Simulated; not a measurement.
CH7O2PSi, SMILES CO[SiH](O)P: vertical energies of changing the electron count, run with the program's Python interface.

`ip.py`
```python
import dft as az
from ase import Atoms


def single_point(molecule, charge=0, unpaired=0):
    calc = (
        molecule.calculation()
        .basis(gaussian='def2-SVPD')
        .functional('r2scan')
    )
    if charge:
        calc = calc.charge(charge)
    if unpaired:
        calc = calc.spin('collinear', total=unpaired)
    report = calc.run().report
    if report['published_state_doubts']:
        print('  doubts:', report['published_state_doubts'])
    return report['free_energy_ev']

atoms = Atoms(['C', 'O', 'Si', 'O', 'P', 'H', 'H', 'H', 'H', 'H', 'H', 'H'], positions=[
    (2.0529, 0.287, 0.1217),
    (0.8777, -0.0534, -0.5957),
    (-0.5698, -0.0278, 0.2079),
    (-1.0041, 1.5391, 0.4986),
    (-2.109, -0.8846, -1.1082),
    (2.0104, 1.3182, 0.4908),
    (2.2277, -0.4061, 0.9527),
    (2.9032, 0.2107, -0.5633),
    (-0.4756, -0.7846, 1.4735),
    (-1.1396, 2.0717, -0.3001),
    (-1.6618, -2.2243, -1.0526),
    (-3.112, -1.0459, -0.1253),
])
molecule = az.Crystal.molecule_from_ase(atoms)

parent = single_point(molecule, 0, 0)
cation = single_point(molecule, 1, 1)
print(f'E(N)   = {parent:.5f} eV')
print(f'E(N-1) = {cation:.5f} eV  (1 unpaired)')
print(f'vertical ionisation energy {cation - parent:.3f} eV')
anion = single_point(molecule, -1, 1)
print(f'E(N+1) = {anion:.5f} eV  (1 unpaired)')
print(f'vertical electron affinity {parent - anion:.3f} eV' + ('' if anion < parent else ' (unbound in this basis)'))
print(f'fundamental gap IP - EA = {cation + anion - 2 * parent:.3f} eV')
```

What does it cost to change the electron count at this fixed geometry?

At this unrelaxed geometry removing an electron costs 9.29 eV and an added one is unbound in this basis (by 1.20 eV).

What the script printed:

Output of `python ip.py`:
```text
E(N)   = -22400.64857 eV
E(N-1) = -22391.36327 eV  (1 unpaired)
vertical ionisation energy 9.285 eV
E(N+1) = -22399.44574 eV  (1 unpaired)
vertical electron affinity -1.203 eV (unbound in this basis)
fundamental gap IP - EA = 10.488 eV
```

Total energies depend on the basis set; only differences at equal settings carry meaning. The geometry is a force-field or estimated start, not a minimum of this method, and the basis set is short of its limit. All parts are taken at fixed geometry, without zero-point energy. At an unrelaxed start these energies can be a whole eV from those at the minimum, and a small affinity can change sign. A negative electron affinity means that the anion is unbound here; its size hangs on the basis and tends to about zero as the basis grows, and so does its part in any gap built on it. The whole script took 2.7 min on 1 thread of Arm Neoverse V1, with other jobs on the host, peak memory 0.63 GiB.
